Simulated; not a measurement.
# Ta: one candidate structure

Aim: relax Ta from this start, dhcp type (P6_3/mmc, No. 194), and see where it ends.

Program: an electronic-structure code. Level of theory: DFT PBEsol, scalar-relativistic, plane waves, PAW. These are calculated values, not measurements.

## Step 1: Starting point

The structure is hexagonal, space group P6_3/mmc (No. 194). Conventional cell: a = 3.048 Å, b = 3.048 Å, c = 9.832 Å, α = 90.00°, β = 90.00°, γ = 120.00°. Ta (site symmetry -3m) has 12 Ta at 3.02 to 3.05 Å as nearest neighbours. Around Ta (site symmetry -6m2) lie 12 Ta at 3.02 to 3.05 Å.

Coordinates:

```
Ta
1.0
     3.04845    0.00000    0.00000
    -1.52422    2.64003    0.00000
     0.00000    0.00000    9.83185
Ta
4
Direct
  0.00000 0.00000 0.00000
  0.00000 0.00000 0.50000
  0.33333 0.66667 0.75000
  0.66667 0.33333 0.25000
```

This is candidate A: dhcp type (P6_3/mmc, No. 194).

## Step 2: Quick check of gap, pressure and forces (candidate A)

The input, input.yaml:

```yaml
crystal:
  lattice:
    - [3.0484495144, 0.0, 0.0]
    - [-1.5242247572, 2.6400347216, 0.0]
    - [0.0, 0.0, 9.8318513652]
  atoms:
    - { symbol: Ta, position: [0.0, 0.0, 0.0] }
    - { symbol: Ta, position: [0.0, 0.0, 0.5] }
    - { symbol: Ta, position: [0.3333333333, 0.6666666667, 0.75] }
    - { symbol: Ta, position: [0.6666666667, 0.3333333333, 0.25] }
basis:
  ecutwfc: 420
kpoints:
  mp_grid: { grid: [6, 6, 2] }
hamiltonian:
  xc: pbesol
scf:
  occupations: { method: gaussian, width: 0.1 }
  lower_state_search: "off"
output:
  forces: true
  stress: true
  eigenvalues: true
```

The log of the run, cut to the lines that bear on the results:

```text
[...]
SCF converged after 6 iterations
Free energy (F): -39224.466058 eV
[...]
E sigma→0 (E₀):  -39224.445703 eV
Entropy (-TS):   -0.040710 eV (-10.178 meV/atom)
Fermi energy:    17.017421 eV
[...]
--- Forces (eV/Å), atoms counted from 1 ---
  atom   1  Ta     0.00000000     0.00000000     0.00000000
  atom   2  Ta     0.00000000    -0.00000000     0.00000000
  atom   3  Ta     0.00000000     0.00000000     0.00000000
  atom   4  Ta     0.00000000    -0.00000000     0.00000000
[...]
--- Stress (GPa, compression-positive) ---
      -16.120298       0.000000       0.000000
       -0.000000     -16.120298       0.000000
        0.000000       0.000000     -11.046922
  P = ⅓ Tr σ = -14.4292 GPa (-144.292 kbar)
--- Band table (eV; the first three rows and the last of 14) ---
[...]
```

Run time: 0.98 s. Hardware: 1 thread of an x86-64 CPU, shared host; peak memory 0.39 GiB.

From the probe: pressure -14.4 GPa, largest force 0.00 eV/Å, gap on this mesh none (metal). With stress or forces this large, a rough relaxation on a coarse mesh goes ahead of the careful one.

## Step 3: Coarse relaxation (candidate A)

Edit input.yaml of step 2 so:

```diff
@@ -23 +23,6 @@
   eigenvalues: true
+relax:
+  adjacent_minimum: "off"
+  f_tol: 0.04
+  max_steps: 70
+  cell: { stress_tol: 0.4 }
```

The log of the run:

```text
Warning: RAYON_NUM_THREADS=1 ignored (pool sized by the plan → 1); use --threads N
Engine: dft, x86_64-unknown-linux-gnu
Pseudopotentials: kind: paw
Pseudopotential: Ta, paw, valence charge 13, recommended cutoff 420 eV (normal), Ta.paw
Functional definition: PBEsol
  exchange = pbesol_x
  correlation = pbesol_c
Crystal: 4 atoms, lattice volume = 79.127 Å³
Basis set: ecut = 420 eV, 1557 PW (Γ), exchange–correlation on 48×48×144 points (8 copies of the dense FFT grid, shifted against one another)
Bands: 32, of which v1, the nominal top of the filled ones, is band 26 counted from 1 (25 counted from 0)
Symmetry: 24 space group operations
Space group: P63/mmc (ITA 194), of the structure as read, at distance tolerance 4.3e-5 Å
k-points: 14 of 72
Non-local potential: Ta, projectors of the file, l = 0: 3, l = 1: 2, l = 2: 2, l = 3: 1
PAW form: soft (Blöchl's): semilocal exchange-correlation on the pseudo side does not see the compensation charge
PAW frozen core: Ta, regenerated for the run's functional, and the local potential with it (the file was generated under x = pbe(κ = 0.804, μ = 0.2195149727645171), c = pbe(β = 0.06672455060314922))
PAW one-centre angular grid: Ta, 590 points (default); XC on 64 Gauss nodes
Initial density: superposition of atomic densities (neutral atoms: chi_scale 0, normalization atom), corrected by the library's trained network
Initial wavefunctions: pseudopotential atomic-orbital guess
Functional: x = pbesol(κ = 0.804, μ = 0.12345679012345678), c = pbesol(β = 0.046)
SCF iter   1: F=—  HF=-39224.474673 eV  |F-HF|=—  |Δ(HF+E_count)|=         —  Δρ=6.11e-3  dr2=8.93e-2  ethr=1.77e-3  ⟨swp⟩=4.1  Hψ=1737  notcnv=0
preconditioner: auto → Kerker (q_TF=auto, 2.544 Å⁻¹)  [metal: Δε(μ)=0.059 eV  Ē_g=3.704 eV  σ=0.100 eV  W_gap=0.31  n_scr=24 (ndim 8)  ℏωp=18.7 eV  f_vac=0.000  D(μ)=8.43/eV (n_scr^D=108)]
SCF iter   2: F=—  HF=-39224.467769 eV  |F-HF|=—  |Δ(HF+E_count)|=   6.90e-3  Δρ=3.06e-3  dr2=1.70e-2  ethr=1.72e-4  ⟨swp⟩=1.0  Hψ=560  notcnv=0
SCF iter   3: F=—  HF=-39224.466105 eV  |F-HF|=—  |Δ(HF+E_count)|=   1.66e-3  Δρ=5.19e-4  dr2=1.95e-4  ethr=3.28e-5  ⟨swp⟩=1.5  Hψ=452  notcnv=0
SCF iter   4: F=—  HF=-39224.466064 eV  |F-HF|=—  |Δ(HF+E_count)|=   4.15e-5  Δρ=7.95e-5  dr2=4.45e-6  ethr=3.75e-7  ⟨swp⟩=2.0  Hψ=559  notcnv=0
SCF iter   5: F=—  HF=-39224.466058 eV  |F-HF|=—  |Δ(HF+E_count)|=   5.09e-6  Δρ=1.13e-5  dr2=7.85e-8  ethr=8.56e-9  ⟨swp⟩=2.0  Hψ=560  notcnv=0
SCF iter   6: F=-39224.466058 eV  HF=-39224.466058 eV  |F-HF|=1.48e-9  |Δ(HF+E_count)|=   7.67e-9  Δρ=2.15e-6  dr2=3.70e-9  ethr=1.51e-10  ⟨swp⟩=4.1  Hψ=1603  notcnv=0
SCF 1 converged in 6 iterations: F = -39224.466058 eV  dr2 = 3.70e-9
relax step   1: F+E_penalty+E_count = -39224.46605844 eV  Δ(F+E_penalty+E_count) = +0.000e0 eV  max|allowed force component| = 3.701e-17 eV/Å  Δτ_max = 0.0000 Å  P = -14.429 GPa  Ω = 79.127 Å³  (6 SCF iters, dr2 threshold 1.00e-7 eV, accepted)
Crystal: 4 atoms, lattice volume = 69.385 Å³
Basis set: ecut = 420 eV, 1351 PW (Γ), exchange–correlation on 48×48×144 points (8 copies of the dense FFT grid, shifted against one another)
Initial density: handed on by an earlier stage of this run
Initial wavefunctions: those handed on with the density
iter 1 solved again at ethr=9.41e-5 eV; its pass at ethr=3.10e-3 eV (dr2=4.89e-2 eV) is discarded
SCF iter   1: F=—  HF=-39224.719234 eV  |F-HF|=—  |Δ(HF+E_count)|=         —  Δρ=6.19e-3  dr2=4.87e-2  ethr=9.41e-5  ⟨swp⟩=1.1  Hψ=2571  notcnv=0
preconditioner: auto → Resta (q_TF=auto, 2.600 Å⁻¹)  ε∞=23.9  [insulator: Δε(μ)=0.145 eV  Ē_g=4.165 eV  σ=0.100 eV  W_gap=0.70  n_scr=24 (ndim 8)  ℏωp=19.9 eV  f_vac=0.000  D(μ)=4.14/eV (n_scr^D=50)  ε∞_Penn≈23.9]
SCF iter   2: F=—  HF=-39224.717491 eV  |F-HF|=—  |Δ(HF+E_count)|=   1.74e-3  Δρ=3.19e-3  dr2=9.20e-3  ethr=9.36e-5  ⟨swp⟩=1.0  Hψ=448  notcnv=0
SCF iter   3: F=—  HF=-39224.717012 eV  |F-HF|=—  |Δ(HF+E_count)|=   4.80e-4  Δρ=5.08e-4  dr2=1.59e-4  ethr=1.77e-5  ⟨swp⟩=2.2  Hψ=553  notcnv=0
SCF iter   4: F=—  HF=-39224.716959 eV  |F-HF|=—  |Δ(HF+E_count)|=   5.27e-5  Δρ=5.93e-5  dr2=3.24e-6  ethr=3.06e-7  ⟨swp⟩=2.1  Hψ=588  notcnv=0
iter 5 did not close the SCF: its close was put off for the readings that it lacked (scf_convergence_deferred on its scf_iter line)
SCF iter   5: F=-39224.716959 eV  HF=-39224.716959 eV  |F-HF|=1.26e-7  |Δ(HF+E_count)|=   1.79e-7  Δρ=1.22e-5  dr2=1.71e-7  ethr=6.24e-9  ⟨swp⟩=2.2  Hψ=618  notcnv=0
SCF iter   6: F=-39224.716959 eV  HF=-39224.716959 eV  |F-HF|=8.29e-10  |Δ(HF+E_count)|=   2.78e-8  Δρ=2.07e-6  dr2=2.49e-9  ethr=3.28e-10  ⟨swp⟩=4.5  Hψ=1690  notcnv=0
SCF 2 converged in 6 iterations: F = -39224.716959 eV  dr2 = 2.49e-9
relax step   2: F+E_penalty+E_count = -39224.71695862 eV  Δ(F+E_penalty+E_count) = -2.509e-1 eV  max|allowed force component| = 5.782e-17 eV/Å  Δτ_max = 0.0000 Å  P = +10.122 GPa  Ω = 69.385 Å³  energy of the carried Pulay correction = +3.255e-3 eV  (6 SCF iters, dr2 threshold 4.00e-7 eV, accepted)
Crystal: 4 atoms, lattice volume = 72.839 Å³
Basis set: ecut = 420 eV, 1389 PW (Γ), exchange–correlation on 48×48×144 points (8 copies of the dense FFT grid, shifted against one another)
iter 1 solved again at ethr=1.67e-5 eV; its pass at ethr=3.10e-3 eV (dr2=8.71e-3 eV) is discarded
SCF iter   1: F=—  HF=-39224.828419 eV  |F-HF|=—  |Δ(HF+E_count)|=         —  Δρ=2.19e-3  dr2=8.53e-3  ethr=1.67e-5  ⟨swp⟩=1.6  Hψ=2581  notcnv=0
preconditioner: auto → Kerker (q_TF=auto, 2.579 Å⁻¹)  [metal: Δε(μ)=0.065 eV  Ē_g=3.996 eV  σ=0.100 eV  W_gap=0.35  n_scr=26 (ndim 8)  ℏωp=19.5 eV  f_vac=0.000  D(μ)=5.75/eV (n_scr^D=64)]
SCF iter   2: F=—  HF=-39224.828221 eV  |F-HF|=—  |Δ(HF+E_count)|=   1.98e-4  Δρ=1.19e-3  dr2=1.92e-3  ethr=1.64e-5  ⟨swp⟩=1.0  Hψ=448  notcnv=0
SCF iter   3: F=—  HF=-39224.828100 eV  |F-HF|=—  |Δ(HF+E_count)|=   1.21e-4  Δρ=1.95e-4  dr2=2.81e-5  ethr=3.70e-6  ⟨swp⟩=1.4  Hψ=466  notcnv=0
SCF iter   4: F=—  HF=-39224.828091 eV  |F-HF|=—  |Δ(HF+E_count)|=   9.16e-6  Δρ=2.95e-5  dr2=6.12e-7  ethr=5.41e-8  ⟨swp⟩=2.0  Hψ=580  notcnv=0
iter 5 did not close the SCF: its close was put off for the readings that it lacked (scf_convergence_deferred on its scf_iter line)
SCF iter   5: F=-39224.828091 eV  HF=-39224.828091 eV  |F-HF|=4.45e-9  |Δ(HF+E_count)|=   1.25e-7  Δρ=4.48e-6  dr2=1.22e-8  ethr=1.18e-9  ⟨swp⟩=2.0  Hψ=571  notcnv=0
SCF iter   6: F=-39224.828091 eV  HF=-39224.828091 eV  |F-HF|=1.38e-10  |Δ(HF+E_count)|=   1.93e-9  Δρ=7.33e-7  dr2=3.63e-10  ethr=2.34e-11  ⟨swp⟩=2.3  Hψ=1382  notcnv=0
SCF 3 converged in 6 iterations: F = -39224.828091 eV  dr2 = 3.63e-10
relax step   3: F+E_penalty+E_count = -39224.82809070 eV  Δ(F+E_penalty+E_count) = -1.111e-1 eV  max|allowed force component| = 6.939e-18 eV/Å  Δτ_max = 0.0000 Å  P = -0.783 GPa  Ω = 72.839 Å³  energy of the carried Pulay correction = +2.054e-3 eV  (6 SCF iters, dr2 threshold 4.00e-7 eV, accepted)
Crystal: 4 atoms, lattice volume = 72.557 Å³
iter 1 solved again at ethr=2.30e-6 eV; its pass at ethr=3.10e-3 eV (dr2=1.19e-3 eV) is discarded
SCF iter   1: F=—  HF=-39224.833692 eV  |F-HF|=—  |Δ(HF+E_count)|=         —  Δρ=1.19e-3  dr2=1.17e-3  ethr=2.30e-6  ⟨swp⟩=2.1  Hψ=2461  notcnv=0
preconditioner: auto → Kerker (q_TF=auto, 2.581 Å⁻¹)  [metal: Δε(μ)=0.043 eV  Ē_g=4.011 eV  σ=0.100 eV  W_gap=0.24  n_scr=26 (ndim 8)  ℏωp=19.5 eV  f_vac=0.000  D(μ)=5.68/eV (n_scr^D=64)]
SCF iter   2: F=—  HF=-39224.833491 eV  |F-HF|=—  |Δ(HF+E_count)|=   2.01e-4  Δρ=6.60e-4  dr2=3.07e-4  ethr=2.25e-6  ⟨swp⟩=1.0  Hψ=448  notcnv=0
SCF iter   3: F=—  HF=-39224.833393 eV  |F-HF|=—  |Δ(HF+E_count)|=   9.76e-5  Δρ=9.64e-5  dr2=7.17e-6  ethr=5.90e-7  ⟨swp⟩=2.0  Hψ=525  notcnv=0
iter 4 did not close the SCF: its close was put off for the readings that it lacked (scf_convergence_deferred on its scf_iter line)
SCF iter   4: F=-39224.833391 eV  HF=-39224.833391 eV  |F-HF|=4.93e-9  |Δ(HF+E_count)|=   1.85e-6  Δρ=1.48e-5  dr2=7.11e-8  ethr=1.38e-8  ⟨swp⟩=2.1  Hψ=578  notcnv=0
iter 5 did not close the SCF: its close was put off for the readings that it lacked (scf_convergence_deferred on its scf_iter line)
SCF iter   5: F=-39224.833391 eV  HF=-39224.833391 eV  |F-HF|=2.18e-11  |Δ(HF+E_count)|=   1.21e-8  Δρ=1.48e-6  dr2=7.64e-10  ethr=1.37e-10  ⟨swp⟩=2.1  Hψ=655  notcnv=0
SCF iter   6: F=-39224.833391 eV  HF=-39224.833391 eV  |F-HF|=2.91e-11  |Δ(HF+E_count)|=  7.28e-11  Δρ=2.09e-7  dr2=2.92e-11  ethr=1.47e-12  ⟨swp⟩=2.1  Hψ=1379  notcnv=0
SCF 4 converged in 6 iterations: F = -39224.833391 eV  dr2 = 2.92e-11
relax step   4: F+E_penalty+E_count = -39224.83339125 eV  Δ(F+E_penalty+E_count) = -5.301e-3 eV  max|allowed force component| = 4.163e-17 eV/Å  Δτ_max = 0.0000 Å  P = -0.133 GPa  Ω = 72.557 Å³  energy of the carried Pulay correction = +2.151e-3 eV  (6 SCF iters, dr2 threshold 4.00e-7 eV, accepted)
Crystal: 4 atoms, lattice volume = 72.491 Å³
iter 1 solved again at ethr=7.80e-7 eV; its pass at ethr=3.10e-3 eV (dr2=4.05e-4 eV) is discarded
SCF iter   1: F=—  HF=-39224.834755 eV  |F-HF|=—  |Δ(HF+E_count)|=         —  Δρ=8.96e-4  dr2=5.55e-4  ethr=7.80e-7  ⟨swp⟩=3.1  Hψ=2321  notcnv=0
preconditioner: auto → Resta (q_TF=auto, 2.581 Å⁻¹)  ε∞=24.6  [insulator: Δε(μ)=0.102 eV  Ē_g=4.017 eV  σ=0.100 eV  W_gap=0.51  n_scr=26 (ndim 8)  ℏωp=19.5 eV  f_vac=0.000  D(μ)=6.02/eV (n_scr^D=66)  ε∞_Penn≈24.6]
SCF iter   2: F=—  HF=-39224.834647 eV  |F-HF|=—  |Δ(HF+E_count)|=   1.08e-4  Δρ=4.90e-4  dr2=1.49e-4  ethr=7.80e-7  ⟨swp⟩=1.1  Hψ=449  notcnv=0
preconditioner: auto → Kerker (q_TF=auto, 2.581 Å⁻¹)  [metal: Δε(μ)=0.099 eV  Ē_g=4.017 eV  σ=0.100 eV  W_gap=0.50  n_scr=26 (ndim 8)  ℏωp=19.5 eV  f_vac=0.000  D(μ)=6.05/eV (n_scr^D=66)]
SCF iter   3: F=—  HF=-39224.834600 eV  |F-HF|=—  |Δ(HF+E_count)|=   4.65e-5  Δρ=1.03e-4  dr2=2.03e-5  ethr=2.87e-7  ⟨swp⟩=2.2  Hψ=550  notcnv=0
SCF iter   4: F=—  HF=-39224.834598 eV  |F-HF|=—  |Δ(HF+E_count)|=   2.49e-6  Δρ=3.16e-5  dr2=4.22e-7  ethr=3.91e-8  ⟨swp⟩=1.6  Hψ=466  notcnv=0
iter 5 did not close the SCF: its close was put off for the readings that it lacked (scf_convergence_deferred on its scf_iter line)
SCF iter   5: F=-39224.834598 eV  HF=-39224.834598 eV  |F-HF|=3.51e-8  |Δ(HF+E_count)|=   9.86e-8  Δρ=6.62e-6  dr2=4.29e-8  ethr=8.11e-10  ⟨swp⟩=2.1  Hψ=600  notcnv=0
SCF iter   6: F=-39224.834598 eV  HF=-39224.834598 eV  |F-HF|=2.84e-10  |Δ(HF+E_count)|=   8.19e-9  Δρ=7.81e-7  dr2=5.19e-10  ethr=8.26e-11  ⟨swp⟩=2.5  Hψ=1472  notcnv=0
SCF 5 converged in 6 iterations: F = -39224.834598 eV  dr2 = 5.19e-10
relax step   5: F+E_penalty+E_count = -39224.83459763 eV  Δ(F+E_penalty+E_count) = -1.206e-3 eV  max|allowed force component| = 3.932e-17 eV/Å  Δτ_max = 0.0000 Å  P = -0.028 GPa  Ω = 72.491 Å³  energy of the carried Pulay correction = +2.174e-3 eV  (6 SCF iters, dr2 threshold 4.00e-7 eV, accepted)
Basis set: ecut = 420 eV, 1389 PW (Γ), exchange–correlation on 40×40×144 points (8 copies of the dense FFT grid, shifted against one another)
Initial wavefunctions: pseudopotential atomic-orbital guess (no wavefunctions were taken with the density)
iter 1 solved again at ethr=1.18e-8 eV; its pass at ethr=3.10e-3 eV (dr2=6.15e-6 eV) is discarded
SCF iter   1: F=—  HF=-39224.833270 eV  |F-HF|=—  |Δ(HF+E_count)|=         —  Δρ=1.10e-4  dr2=8.91e-7  ethr=1.18e-8  ⟨swp⟩=3.6  Hψ=3080  notcnv=0
preconditioner: auto → Kerker (q_TF=auto, 2.581 Å⁻¹)  [metal: Δε(μ)=0.097 eV  Ē_g=4.017 eV  σ=0.100 eV  W_gap=0.49  n_scr=26 (ndim 8)  ℏωp=19.5 eV  f_vac=0.000  D(μ)=6.06/eV (n_scr^D=66)]
SCF iter   2: F=—  HF=-39224.833271 eV  |F-HF|=—  |Δ(HF+E_count)|=   9.81e-7  Δρ=5.78e-5  dr2=2.49e-7  ethr=1.71e-9  ⟨swp⟩=1.1  Hψ=458  notcnv=0
iter 3 did not close the SCF: its close was put off for the readings that it lacked (scf_convergence_deferred on its scf_iter line)
SCF iter   3: F=-39224.833271 eV  HF=-39224.833271 eV  |F-HF|=2.18e-11  |Δ(HF+E_count)|=   2.95e-7  Δρ=1.76e-6  dr2=9.01e-10  ethr=4.78e-10  ⟨swp⟩=2.2  Hψ=812  notcnv=0
iter 4 did not close the SCF: its close was put off for the readings that it lacked (scf_convergence_deferred on its scf_iter line)
SCF iter   4: F=-39224.833271 eV  HF=-39224.833271 eV  |F-HF|=2.91e-11  |Δ(HF+E_count)|=  5.09e-11  Δρ=2.87e-7  dr2=4.81e-11  ethr=1.73e-12  ⟨swp⟩=1.9  Hψ=671  notcnv=0
iter 5 did not close the SCF: its close was put off for the readings that it lacked (scf_convergence_deferred on its scf_iter line)
SCF iter   5: F=-39224.833271 eV  HF=-39224.833271 eV  |F-HF|=0.00e0  |Δ(HF+E_count)|=  1.46e-11  Δρ=3.85e-8  dr2=1.34e-12  ethr=1.00e-12  ⟨swp⟩=1.0  Hψ=448  notcnv=0
iter 6 did not close the SCF: its close was put off for the readings that it lacked (scf_convergence_deferred on its scf_iter line)
SCF iter   6: F=-39224.833271 eV  HF=-39224.833271 eV  |F-HF|=2.91e-11  |Δ(HF+E_count)|=  2.18e-11  Δρ=9.57e-9  dr2=7.31e-14  ethr=1.00e-12  ⟨swp⟩=1.0  Hψ=448  notcnv=0
SCF iter   7: F=-39224.833271 eV  HF=-39224.833271 eV  |F-HF|=7.28e-12  |Δ(HF+E_count)|=  2.18e-11  Δρ=2.19e-9  dr2=3.30e-15  ethr=1.00e-12  ⟨swp⟩=1.1  Hψ=969  notcnv=0
SCF 6 converged in 7 iterations: F = -39224.833271 eV  dr2 = 3.30e-15
relax step   6: F+E_penalty+E_count = -39224.83327131 eV  Δ(F+E_penalty+E_count) = +1.326e-3 eV  max|allowed force component| = 3.932e-17 eV/Å  Δτ_max = 0.0000 Å  P = -0.057 GPa  Ω = 72.491 Å³  stress off target by 1.50e-1 GPa  SCF on the basis re-selected at this cell (its energy is not comparable with the rows above)  (7 SCF iters)
basis re-selected at this cell: Δ(F+E_penalty+E_count) = +1.326e-3 eV, ΔP = -0.029 GPa vs the last step (what re-selecting the basis moved, of the pressure what is left beyond the Pulay correction that the steps carried, after the strain that the cell walked since its last selection, with what the two solves' SCF thresholds leave and, on support functions, any second-order correction that the steps lacked; it is no measure of the basis error at this ecutwfc). The dense FFT grid was sized anew with the basis: this SCF ran on 20×20×72 points, the steps before it on 24×24×72, so part of this shift can come from that change (see relax.cell in the input reference). This SCF's stress stands 1.50e-1 GPa from its target on what of the cell is left free (relax.cell.stress_tol is 4.00e-1 GPa) and its largest allowed force component is 3.93e-17 eV/Å (relax.f_tol is 4.00e-2 eV/Å): within both
SCF converged after 7 iterations
Free energy (F): -39224.833271 eV
Harris-Foulkes:  -39224.833271 eV  (|F-HF|=7.28e-12)
Internal energy: -39224.802966 eV  (E = F + TS)
E sigma→0 (E₀):  -39224.818119 eV
Entropy (-TS):   -0.030305 eV (-7.576 meV/atom)
Fermi energy:    18.802800 eV
--- Per-component energies (eV) ---
  E_band       = -426.357930
  E_kinetic    = 1464.586071
  E_local      = -2217.290420  (includes V_loc(G=0)·N_el)
  E_nonlocal   = 69.496073
  E_hartree    = 765.795888
  E_xc         = -867.494797
  E_vxc        = -814.644450  (∫ρ·V_xc dr)
  E_paw        = -33089.850163  (= ΣΔE_a)
  E_vpaw       = -460.097572  (= ΣTr[D̂ρ^β])
  E_aug_tail   = 0.000589  (compensation charges beyond the density's cutoff)
  E_ewald      = -5350.900794
  E_core_change = 0.854586  (= ΣΔE_core)
  E_smearing   = -0.030305  (= −TS)
  E_closure    = 0.000000  (closes the sum)
  Σ components = -39224.833271   (vs F -39224.833271, Δ=0.00e0)
--- Forces (eV/Å), atoms counted from 1 ---
  atom   1  Ta     0.00000000     0.00000000     0.00000000
  atom   2  Ta     0.00000000    -0.00000000     0.00000000
  atom   3  Ta     0.00000000     0.00000000     0.00000000
  atom   4  Ta     0.00000000    -0.00000000     0.00000000
  max |Σ_I F_I| component: 1.85e-17 eV/Å
--- Stress (GPa, compression-positive) ---
       -0.150394       0.000000       0.000000
       -0.000000      -0.150394       0.000000
        0.000000       0.000000       0.131008
  P = ⅓ Tr σ = -0.0566 GPa (-0.566 kbar)
--- Band table (eV; the first three rows and the last of 14) ---
  k-point 0: bands = ["-48.7284", "-48.7132", "-48.5954", "-48.5798", "-15.7662", "-15.2880", "-15.2093", "-14.7946", "-14.7946", "-14.7690", "-14.7690", "-14.6929", "-14.6396", "-14.6396", "-14.6131", "-14.6131", "10.4514", "12.4542", "12.5302", "13.8694", "17.8445", "17.8546", "18.7533", "19.0707", "19.0707", "19.1390", "19.1390", "19.2530", "19.6436", "19.6436", "19.7415", "19.7415"]
  k-point 1: bands = ["-48.7213", "-48.7213", "-48.5872", "-48.5872", "-15.6192", "-15.6192", "-14.8591", "-14.8591", "-14.7829", "-14.7829", "-14.7829", "-14.7829", "-14.6253", "-14.6253", "-14.6253", "-14.6253", "11.0504", "11.0504", "13.6291", "13.6291", "18.3668", "18.3668", "18.3819", "18.3819", "19.1944", "19.1944", "19.1944", "19.1944", "19.5499", "19.5499", "19.5499", "19.5499"]
  k-point 2: bands = ["-48.7055", "-48.6933", "-48.5755", "-48.5631", "-15.6700", "-15.3037", "-15.2612", "-15.0455", "-14.9317", "-14.8812", "-14.8640", "-14.8302", "-14.8273", "-14.7205", "-14.6979", "-14.6600", "11.4550", "13.3390", "13.4026", "14.8601", "17.2623", "17.4980", "17.7446", "18.1353", "18.4386", "18.6436", "19.3021", "19.8455", "19.9378", "19.9382", "20.5053", "20.5703"]
  k-point 13: bands = ["-48.6231", "-48.6231", "-48.5053", "-48.5053", "-15.5744", "-15.5744", "-15.4540", "-15.4540", "-15.4517", "-15.4517", "-15.2896", "-15.2896", "-14.9835", "-14.9835", "-14.9407", "-14.9407", "15.8196", "15.8196", "16.3909", "16.3909", "16.6309", "16.6309", "16.8091", "16.8091", "18.1455", "18.1455", "18.2564", "18.2564", "20.3377", "20.3377", "21.4516", "21.4516"]
--- Relaxed structure (5 steps of the walk, 5 accepted, 1 SCFs on fresh bases) ---
  F+E_penalty+E_count = -39224.83327131 eV   max|allowed force component| = 3.932e-17 eV/Å   (the final SCF, on the basis selected at the relaxed cell)
  cell:  # Å, volume = 72.4914 Å³
    - [2.9164637977919257, 3.874739531606734e-34, 0.0]
    - [-1.4582318988959628, 2.5257317381054496, 0.0]
    - [0.0, 0.0, 9.84108455160079]
  atoms:
    - { symbol: Ta, position: [-2.474415850738871e-34, -2.033459745800861e-34, 0.0] }
    - { symbol: Ta, position: [-1.1830856392672961e-34, -7.406704364303264e-35, 0.5] }
    - { symbol: Ta, position: [0.33333333333333337, 0.6666666666666669, 0.75] }
    - { symbol: Ta, position: [0.6666666666666667, 0.33333333333333337, 0.25] }
```

Run time: 7 s. Hardware: 1 thread of an x86-64 CPU, shared host; peak memory 0.41 GiB.

The steps of the relaxation:

| step | energy from step 1 (eV/cell) | largest force component (eV/Å) | pressure (GPa) | volume (Å³) |
| --- | --- | --- | --- | --- |
| 1 | 0.0000 | 0.0000 | -14.43 | 79.13 |
| 2 | -0.2509 | 0.0000 | 10.12 | 69.38 |
| 3 | -0.3620 | 0.0000 | -0.78 | 72.84 |
| 4 | -0.3673 | 0.0000 | -0.13 | 72.56 |
| 5 | -0.3685 | 0.0000 | -0.03 | 72.49 |
| 6 | -0.3672 | 0.0000 | -0.06 | 72.49 |

Step 1 is the start. Step 6 repeats the geometry before it on a plane-wave basis chosen anew for that cell, so its energy need not be comparable with the rows above.

|  | before | after | change |
| --- | --- | --- | --- |
| a (Å) | 3.048 | 2.916 | -4.3 % |
| b (Å) | 3.048 | 2.916 | -4.3 % |
| c (Å) | 9.832 | 9.841 | +0.1 % |
| volume (Å³/atom) | 19.78 | 18.12 | -8.4 % |
| shortest distance (Å) | 3.023 | 2.916 | -3.5 % |
| space group (0.01 Å) | P6_3/mmc | P6_3/mmc | same |

The run keeps the 24 symmetry operations of the start, so it could not have lowered the symmetry.

[end of part 1 of 2]
